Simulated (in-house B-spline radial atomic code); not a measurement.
# Lr: numerical settings, good and bad

Which of these inputs for Lr still give the converged answer?

Method: scalar-relativistic (spin-free one-electron X2C) RPBE, spin-polarised, spherical fractional occupations, Fermi nucleus, basis-set limit. Code: in-house B-spline radial atomic code version 1.

## Step 1: Starting point

| Property | Result |
| --- | --- |
| element | lawrencium (Z = 103) |
| charge | 0 |
| electrons | 103 |
| configuration | [Rn] 5f14 7s2 7p1 |
| Hamiltonian | scalar-relativistic (X2C) |
| nucleus | Fermi, rms radius 5.947 fm |

The outer shells:

[Rn] 5f14 7s2 7p1
```
[Rn] core
5f [↑↓][↑↓][↑↓][↑↓][↑↓][↑↓][↑↓]
7s [↑↓]
7p [↑ ][  ][  ]
```

Where spins are not typed, each open shell is filled with up spins first.

A run counts as converged when the orbital gradient is under the tolerance times 103 hartree (or under the basis's noise floor) and the energy moved by less than 1e-8 hartree times the root of its size. Energy differences under 1e-04 hartree are noise.

Settings of the run:

```ini
Z = 103
electrons = 103.0
configuration = [Rn] 5f14 7s2 7p1
hamiltonian = x2c
method = rpbe,pbe
spin_polarised = True
nucleus = fermi
rms_radius = 5.946506266393366
mass_number = 266
atomic_mass = 266.119874
speed_of_light = 137.035999084
knot_spacing = 0.22
spline_order = 8
gauss_points = 12
box_radius = 50
max_iterations = 70
damping = 0.5
damped_steps = 3
diis_vectors = 10
tolerance = 1e-08
start = Thomas-Fermi
```

From the earlier run of the reference: total energy -37557.432503 hartree. Levels, eight at most:

```
orbital  occupation  energy (eV)  <r> (bohr)
6s down           1      -72.516       1.176
  6p up           3      -32.766       1.492
6p down           3      -32.753       1.492
  5f up           7      -14.075      0.9919
5f down           7      -14.063      0.9914
  7s up           1       -6.536       3.404
7s down           1       -6.108       3.347
  7p up           1       -2.143       5.116
```

## Step 2: Starting potential bare nucleus

Changes to the settings of step 1:

```diff
@@ -20,2 +20,2 @@
 tolerance = 1e-08
-start = Thomas-Fermi
+start = bare nucleus
```

The run is started by

```console
$ python run_scf.py task.json out
```

task.json lists these runs, among others, and the program works through them in turn.

Results of the run (chosen fields of its result record, rounded):

```text
status: converged
scf [iteration, energy, orbital gradient]:
  - [1, -32915.0174346, 29.7]
  - [2, -32204.6806768, 13.8]
  - [3, -37453.6876741, 2.5]
  - [4, -37535.0497476, 1.03]
  - [5, -37378.2661929, 1.35]
  - [6, -37530.0569933, 0.951]
  - [7, -37553.5985675, 0.326]
  - [8, -37555.734275, 0.189]
  - [9, -37557.220615, 0.035]
  - [10, -37557.4104125, 0.0252]
  - [11, -37557.431724, 0.00427]
  - [12, -37557.4324777, 0.000724]
  - [13, -37557.4325023, 0.00013]
  - [14, -37557.4325027, 1.83e-05]
  - [15, -37557.4325027, 2.21e-06]
  - [16, -37557.4325027, 1.61e-07]
energy [hartree]: {"total": -37557.4325027, "kinetic": 49512.094776, "nuclear": -100286.816692, "coulomb": 13825.0368585, "xc": -607.747445266}
orbitals [hartree, bohr; first row names the columns]:
  - ["name", "occ", "eps", "<r>"]
  - ["1s up", 1.0, -5620.1719, 0.010412]
  - ["1s down", 1.0, -5620.1718, 0.010412]
  - ["2s up", 1.0, -1098.9629, 0.046735]
  - ["2s down", 1.0, -1098.9628, 0.046735]
  - ["2p up", 3.0, -881.3411, 0.045278]
  - ["2p down", 3.0, -881.34102, 0.045278]
  - ["3s up", 1.0, -287.21064, 0.12328]
  - ["3s down", 1.0, -287.2106, 0.12328]
  - ["3p up", 3.0, -228.0574, 0.12957]
  - ["3p down", 3.0, -228.05735, 0.12957]
  - ["3d up", 5.0, -181.04419, 0.12002]
  - ["3d down", 5.0, -181.04414, 0.12002]
  - ["4s up", 1.0, -77.840817, 0.26561]
  - ["4s down", 1.0, -77.840741, 0.26561]
  - ["4p up", 3.0, -58.489737, 0.28965]
  - ["4p down", 3.0, -58.489657, 0.28965]
  - ["4d up", 5.0, -40.81455, 0.30125]
  - ["4d down", 5.0, -40.814464, 0.30125]
  - ["5s up", 1.0, -18.254345, 0.53623]
  - ["5s down", 1.0, -18.254178, 0.53623]
  - ["5p up", 3.0, -11.951121, 0.6073]
  - ["5p down", 3.0, -11.950988, 0.6073]
  - ["4f up", 7.0, -23.977446, 0.29003]
  - ["4f down", 7.0, -23.977365, 0.29003]
  - ["5d up", 5.0, -5.8683868, 0.70308]
  - ["5d down", 5.0, -5.8682086, 0.70307]
  - ["6s up", 1.0, -2.6656274, 1.1762]
  - ["6s down", 1.0, -2.6649329, 1.1763]
  - ["6p up", 3.0, -1.204138, 1.4919]
  - ["6p down", 3.0, -1.2036521, 1.4915]
  - ["5f up", 7.0, -0.51723287, 0.99187]
  - ["5f down", 7.0, -0.51682196, 0.99144]
  - ["7s up", 1.0, -0.24018239, 3.404]
  - ["7s down", 1.0, -0.22447272, 3.347]
  - ["7p up", 1.0, -0.078756538, 5.116]
sum_r [bohr^k]: {"-1": 1041.571, "1": 60.75196, "2": 103.0677}
energy_minus_base [hartree]: -1.74622983e-10
```

Wall time 0.24 s (1 thread, shared host).

energy_minus_base is the energy less that of the reference run.

## Step 3: Spline order 3; Gauss points an interval 4; cap on iterations 100; damping (share of the old matrix) 0.2; starting potential bare nucleus

Changes to the settings of step 2:

```diff
@@ -12,7 +12,7 @@
 knot_spacing = 0.22
-spline_order = 8
-gauss_points = 12
+spline_order = 3
+gauss_points = 4
 box_radius = 50
-max_iterations = 70
-damping = 0.5
+max_iterations = 100
+damping = 0.2
 damped_steps = 3
```

From the record:

```text
status: converged
scf [iteration, energy, orbital gradient]:
  - [1, -32920.9895862, 27.1]
  - [2, -32204.6918092, 14.0]
  - [3, -36837.1538054, 7.93]
  - [4, -37416.2339934, 3.03]
  - [5, -37421.619282, 2.57]
  - [6, -37453.9830619, 0.842]
  - [7, -37520.5119439, 1.18]
  - [8, -37545.1133666, 0.577]
  - [9, -37553.767071, 0.206]
  - [10, -37555.3947144, 0.0895]
  - [11, -37555.8048488, 0.0153]
  - [12, -37555.8212578, 0.00268]
  - [13, -37555.8215381, 0.000754]
  - [14, -37555.82156, 0.000186]
  - [15, -37555.8215602, 1.59e-05]
  - [16, -37555.8215602, 6.37e-07]
energy [hartree]: {"total": -37555.8215602, "kinetic": 49510.6885287, "nuclear": -100281.541883, "coulomb": 13822.7200745, "xc": -607.688280047}
orbitals [hartree, bohr; first row names the columns]:
  - ["name", "occ", "eps", "<r>"]
  - ["1s up", 1.0, -5620.1702, 0.010412]
  - ["1s down", 1.0, -5620.1701, 0.010412]
  - ["2s up", 1.0, -1098.945, 0.046739]
  - ["2s down", 1.0, -1098.945, 0.046739]
  - ["2p up", 3.0, -881.36959, 0.04528]
  - ["2p down", 3.0, -881.36951, 0.04528]
  - ["3s up", 1.0, -287.18054, 0.12331]
  - ["3s down", 1.0, -287.1805, 0.12331]
  - ["3p up", 3.0, -228.06101, 0.12959]
  - ["3p down", 3.0, -228.06096, 0.12959]
  - ["3d up", 5.0, -181.07627, 0.12002]
  - ["3d down", 5.0, -181.07622, 0.12002]
  - ["4s up", 1.0, -77.809106, 0.26577]
  - ["4s down", 1.0, -77.80903, 0.26577]
  - ["4p up", 3.0, -58.480072, 0.28978]
  - ["4p down", 3.0, -58.479993, 0.28978]
  - ["4d up", 5.0, -40.826697, 0.3013]
  - ["4d down", 5.0, -40.826611, 0.3013]
  - ["5s up", 1.0, -18.231085, 0.5368]
  - ["5s down", 1.0, -18.230918, 0.5368]
  - ["5p up", 3.0, -11.940499, 0.60782]
  - ["5p down", 3.0, -11.940366, 0.60781]
  - ["4f up", 7.0, -24.000863, 0.29]
  - ["4f down", 7.0, -24.000782, 0.29]
  - ["5d up", 5.0, -5.8695953, 0.70334]
  - ["5d down", 5.0, -5.8694161, 0.70333]
  - ["6s up", 1.0, -2.6580747, 1.1783]
  - ["6s down", 1.0, -2.6573782, 1.1784]
  - ["6p up", 3.0, -1.2021328, 1.4938]
  - ["6p down", 3.0, -1.2016487, 1.4935]
  - ["5f up", 7.0, -0.52220254, 0.99086]
  - ["5f down", 7.0, -0.52179218, 0.99044]
  - ["7s up", 1.0, -0.23969523, 3.4102]
  - ["7s down", 1.0, -0.2239677, 3.3531]
  - ["7p up", 1.0, -0.078834031, 5.1182]
sum_r [bohr^k]: {"-1": 1041.519, "1": 60.7765, "2": 103.1967}
energy_minus_base [hartree]: 1.61094249
```

It took 0.19 s on 1 thread, shared host.

## Step 4: Knot spacing (logarithmic) 0.75; cap on iterations 75; convergence tolerance 0.01

Settings of the run:

```ini
Z = 103
electrons = 103.0
configuration = [Rn] 5f14 7s2 7p1
hamiltonian = x2c
method = rpbe,pbe
spin_polarised = True
nucleus = fermi
rms_radius = 5.946506266393366
mass_number = 266
atomic_mass = 266.119874
speed_of_light = 137.035999084
knot_spacing = 0.75
spline_order = 8
gauss_points = 12
box_radius = 50
max_iterations = 75
damping = 0.5
damped_steps = 3
diis_vectors = 10
tolerance = 0.01
start = Thomas-Fermi
```

From the record:

```text
status: converged
scf [iteration, energy, orbital gradient]:
  - [1, -37437.3378745, 5.07]
  - [2, -37438.8558426, 0.313]
  - [3, -37439.3931218, 0.116]
  - [4, -37439.4186654, 0.0529]
  - [5, -37439.4177327, 0.0264]
  - [6, -37439.4177037, 0.0273]
  - [7, -37439.420969, 0.00142]
  - [8, -37439.4209776, 2.04e-05]
  - [9, -37439.4209776, 3.87e-06]
energy [hartree]: {"total": -37439.4209776, "kinetic": 48187.0551341, "nuclear": -98478.6459569, "coulomb": 13444.9000748, "xc": -592.730229614}
orbitals [hartree, bohr; first row names the columns]:
  - ["name", "occ", "eps", "<r>"]
  - ["1s up", 1.0, -5635.6502, 0.010419]
  - ["1s down", 1.0, -5635.6502, 0.010419]
  - ["2s up", 1.0, -1104.4962, 0.048518]
  - ["2s down", 1.0, -1104.4961, 0.048518]
  - ["2p up", 3.0, -892.21613, 0.046133]
  - ["2p down", 3.0, -892.21606, 0.046133]
  - ["3s up", 1.0, -285.29335, 0.13845]
  - ["3s down", 1.0, -285.29331, 0.13845]
  - ["3p up", 3.0, -232.37116, 0.13732]
  - ["3p down", 3.0, -232.37111, 0.13732]
  - ["3d up", 5.0, -188.21992, 0.12196]
  - ["3d down", 5.0, -188.21988, 0.12196]
  - ["4s up", 1.0, -73.860937, 0.32535]
  - ["4s down", 1.0, -73.860832, 0.32535]
  - ["4p up", 3.0, -59.1454, 0.32122]
  - ["4p down", 3.0, -59.145305, 0.32122]
  - ["4d up", 5.0, -43.097265, 0.31015]
  - ["4d down", 5.0, -43.09718, 0.31014]
  - ["5s up", 1.0, -15.56731, 0.68877]
  - ["5s down", 1.0, -15.56705, 0.68874]
  - ["5p up", 3.0, -11.603196, 0.68323]
  - ["5p down", 3.0, -11.602978, 0.68321]
  - ["4f up", 7.0, -26.723716, 0.28326]
  - ["4f down", 7.0, -26.723646, 0.28325]
  - ["5d up", 5.0, -6.2728893, 0.70188]
  - ["5d down", 5.0, -6.2726581, 0.70186]
  - ["6s up", 1.0, -2.1111541, 1.3774]
  - ["6s down", 1.0, -2.109977, 1.3773]
  - ["6p up", 3.0, -1.2019061, 1.529]
  - ["6p down", 3.0, -1.2010924, 1.5286]
  - ["5f up", 7.0, -0.77963357, 0.91826]
  - ["5f down", 7.0, -0.77917858, 0.91819]
  - ["7s up", 1.0, -0.216069, 3.735]
  - ["7s down", 1.0, -0.19877435, 3.6707]
  - ["7p up", 1.0, -0.094799762, 4.9173]
sum_r [bohr^k]: {"-1": 1023.493, "1": 61.96127, "2": 109.9161}
energy_minus_base [hartree]: 118.011525
```

Wall time 0.06 s (1 thread, shared host).

[end of part 1 of 2]
